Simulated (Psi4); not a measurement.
# GeH2O2 (SMILES [OH][Ge][OH]): CCSD/def2-SVPD

Aim: the energy change on altering one bond length of GeH2O2 at CCSD/def2-SVPD, from 2 runs. 

The calculation is run with Psi4 1.11.

1 further run of the same task is left out (set aside as unsound or not needed).

### 1 The molecule

GeH2O2 has 5 atoms, charge 0, and is taken as a singlet. SMILES: `[OH][Ge][OH]`. The shape is that of a PBE0-D4/def2-TZVP optimisation. This is one conformer, not always the lowest.

Bond lengths: O1–Ge2 1.790 Å, Ge2–O3 1.790 Å, O1–H4 0.961 Å, O3–H5 0.961 Å. Angles: O1–Ge2–O3 102.4°, Ge2–O1–H4 118.8°, Ge2–O3–H5 118.8°.

### 2 The energy at CCSD/def2-SVPD

job.dat reads:

```
memory 1600 mb

molecule {
  0 1
  O
  Ge 1 1.789818
  O 2 1.789862 1 102.36801
  H 1 0.961324 2 118.76235 3 0.08568
  H 3 0.961335 2 118.76472 1 -0.08234
  symmetry c1
}

set {
  basis def2-SVPD
  puream true
  e_convergence 1e-09
  d_convergence 1e-08
  scf_type pk
  num_frozen_docc 11
}

energy('ccsd')
```

Command:

```bash
$ psi4 job.dat job.out -n 1
```

job.out:

```text
[...]
  Running in c1 symmetry.
[...]
  Nuclear repulsion =  189.662088137961092
[...]
  Multiplicity = 1
[...]
  Nalpha       = 25
  Nbeta        = 25
[...]
    Number of basis functions: 100
[...]
   @RHF iter   1: -2224.99653735795710   -3.97753e+00   2.06688e-02 DIIS/ADIIS
[...]
   @RHF iter  11: -2225.93420523310169   -1.04592e-11   7.36605e-09 DIIS
[...]
    Orbital Energies [Eh]
    ---------------------
    Doubly Occupied:
       1A   -405.231224     2A    -52.154550     3A    -46.255815
       4A    -46.254456     5A    -46.253814     6A    -20.566258
       7A    -20.566230     8A     -7.213363     9A     -5.191351
      10A     -5.188175    11A     -5.184482    12A     -1.668390
      13A     -1.666833    14A     -1.664774    15A     -1.659966
      16A     -1.655612    17A     -1.320500    18A     -1.291272
      19A     -0.746016    20A     -0.687208    21A     -0.599821
      22A     -0.532262    23A     -0.506498    24A     -0.499466
      25A     -0.385899
[...]
  @RHF Final Energy: -2225.93420523310169
   => Energetics <=
    Nuclear Repulsion Energy =            189.6620881379610921
    One-Electron Energy =               -3481.3041139314859720
    Two-Electron Energy =                1065.7078205604229879
    Total Energy =                      -2225.9342052331016930
[...]
 Multipole Moments:
 ------------------------------------------------------------------------------------
     Multipole            Electronic (a.u.)      Nuclear  (a.u.)        Total (a.u.)
 ------------------------------------------------------------------------------------
 L = 1.  Multiply by 2.5417464519 to convert [e a0] to [Debye]
 Dipole X            :          0.0007630           -0.0024896           -0.0017266
 Dipole Y            :          4.7201866           -5.1962813           -0.4760946
 Dipole Z            :          3.7970664           -4.1801649           -0.3830984
 Magnitude           :                                                    0.6110921
[...]
      * MP2 total energy                      = -2226.554299562748383
[...]
      * CCSD total energy                     = -2226.557023289421522
[...]
```

It took 42 s on 1 thread of Intel Xeon Platinum 8259CL at 2.50GHz (Skylake/Cascade Lake), shared host; peak memory 0.79 GiB.

### 3 The distorted shape

calc.py reads:

```python
import psi4

psi4.set_memory(1600000000)
psi4.set_num_threads(1)
psi4.core.set_output_file('run.log', False)

geom = psi4.geometry("""
0 1
O     -1.353672    -0.197801    -0.272710
Ge    -0.329072    -0.994101     0.959990
O      1.269228    -0.240601     0.674890
H     -0.953572     0.452499    -0.856810
H      1.366400     0.513200    -0.127900
symmetry c1
no_reorient
no_com
""")

psi4.set_options({
    'basis': 'def2-SVPD',
    'puream': True,
    'e_convergence': 1e-09,
    'd_convergence': 1e-08,
    'scf_type': 'pk',
    'num_frozen_docc': 11,
})

energy_value, wavefunction = psi4.energy('ccsd', molecule=geom, return_wfn=True)
print(f'ccsd energy: {energy_value:.10f} Eh')
for k, v in sorted(psi4.core.scalar_variables().items()):
    print(f'{k:45s} {v:18.10f}')
```

Command:

```bash
$ python calc.py
```

run.log:

```text
[...]
  Running in c1 symmetry.
[...]
  Nuclear repulsion =  188.763799704205354
[...]
  Multiplicity = 1
[...]
  Nalpha       = 25
  Nbeta        = 25
[...]
    Number of basis functions: 100
[...]
   @RHF iter   1: -2224.95799961416287   -4.04133e+00   2.07197e-02 ADIIS/DIIS
[...]
   @RHF iter  13: -2225.91419682803735    5.00222e-12   2.28377e-09 DIIS
[...]
    Orbital Energies [Eh]
    ---------------------
    Doubly Occupied:
       1A   -405.230156     2A    -52.153500     3A    -46.254770
       4A    -46.253396     5A    -46.252774     6A    -20.576922
       7A    -20.564994     8A     -7.212301     9A     -5.190300
      10A     -5.187130    11A     -5.183429    12A     -1.667296
      13A     -1.665698    14A     -1.663722    15A     -1.658923
      16A     -1.654561    17A     -1.311054    18A     -1.268409
      19A     -0.732995    20A     -0.661435    21A     -0.593446
      22A     -0.529474    23A     -0.502644    24A     -0.496287
      25A     -0.384275
[...]
  @RHF Final Energy: -2225.91419682803735
   => Energetics <=
    Nuclear Repulsion Energy =            188.7637997042053541
    One-Electron Energy =               -3479.6562102376296934
    Two-Electron Energy =                1064.9782137053869064
    Total Energy =                      -2225.9141968280373476
[...]
 Multipole Moments:
 ------------------------------------------------------------------------------------
     Multipole            Electronic (a.u.)      Nuclear  (a.u.)        Total (a.u.)
 ------------------------------------------------------------------------------------
 L = 1.  Multiply by 2.5417464519 to convert [e a0] to [Debye]
 Dipole X            :         20.5620361          -20.3958670            0.1661691
 Dipole Y            :         65.3705269          -64.9172873            0.4532397
 Dipole Z            :        -62.7182166           62.2710301           -0.4471865
 Magnitude           :                                                    0.6580381
[...]
      * MP2 total energy                      = -2226.541302850888314
[...]
      * CCSD total energy                     = -2226.543127884713158
```

On the terminal:

```text
ccsd energy: -2226.5431278847 Eh
CC D1 DIAGNOSTIC                                    0.0637589357
CC D2 DIAGNOSTIC                                    0.1880303881
CC NEW D1 DIAGNOSTIC                                0.0637589357
CC T1 DIAGNOSTIC                                    0.0167658171
CCSD CORRELATION ENERGY                            -0.6289310567
CCSD DOUBLES ENERGY                                -0.6289310567
CCSD ITERATIONS                                    17.0000000000
CCSD OPPOSITE-SPIN CORRELATION ENERGY              -0.4731556809
CCSD SAME-SPIN CORRELATION ENERGY                  -0.1557753758
CCSD SINGLES ENERGY                                 0.0000000000
CCSD TOTAL ENERGY                               -2226.5431278847
CURRENT CORRELATION ENERGY                         -0.6289310567
CURRENT ENERGY                                  -2226.5431278847
CURRENT REFERENCE ENERGY                        -2225.9141968280
DD SOLVATION ENERGY                                 0.0000000000
HF KINETIC ENERGY                                2224.9922383759
HF POTENTIAL ENERGY                             -4450.9064352039
HF TOTAL ENERGY                                 -2225.9141968280
HF VIRIAL RATIO                                     2.0004143648
MP2 CORRELATION ENERGY                             -0.6271060228
MP2 DOUBLES ENERGY                                 -0.6271060228
MP2 OPPOSITE-SPIN CORRELATION ENERGY               -0.4477701675
MP2 SAME-SPIN CORRELATION ENERGY                   -0.1793358553
MP2 SINGLES ENERGY                                 -0.0000000000
MP2 TOTAL ENERGY                                -2226.5413028509
NUCLEAR REPULSION ENERGY                          188.7637997042
ONE-ELECTRON ENERGY                             -3479.6562102376
PCM POLARIZATION ENERGY                             0.0000000000
PE ENERGY                                           0.0000000000
SCF ITERATION ENERGY                            -2225.9141968280
SCF ITERATIONS                                     13.0000000000
SCF TOTAL ENERGY                                -2225.9141968280
TWO-ELECTRON ENERGY                              1064.9782137054
```

It took 49 s on 1 thread of Intel Xeon Platinum 8259CL at 2.50GHz (Skylake/Cascade Lake), shared host; peak memory 0.78 GiB.

### 4 Summary of results

Level: CCSD/def2-SVPD, 11 core orbitals frozen.

```
                                                         quantity           value
                                        first shape: total energy  -2226.55702 Eh
                 first shape: HOMO energy (Hartree–Fock orbitals)       -10.50 eV
                 first shape: LUMO energy (Hartree–Fock orbitals)         1.38 eV
               first shape: HOMO–LUMO gap (Hartree–Fock orbitals)        11.88 eV
        first shape: correlation energy (11 core orbitals frozen)      -622.8 mEh
                                       first shape: T1 diagnostic           0.016
                                    distorted shape: total energy  -2226.54313 Eh
             distorted shape: HOMO energy (Hartree–Fock orbitals)       -10.46 eV
             distorted shape: LUMO energy (Hartree–Fock orbitals)         1.41 eV
           distorted shape: HOMO–LUMO gap (Hartree–Fock orbitals)        11.87 eV
    distorted shape: correlation energy (11 core orbitals frozen)      -628.9 mEh
                                   distorted shape: T1 diagnostic           0.017
energy change with the O3–H5 bond stretched from 0.961 to 1.105 Å        0.378 eV
```

In words: With the O3–H5 bond stretched from 0.961 to 1.105 Å the energy rises by 0.38 eV (36.5 kJ/mol). The first shape isn't relaxed at this level, so the change isn't measured from a minimum.
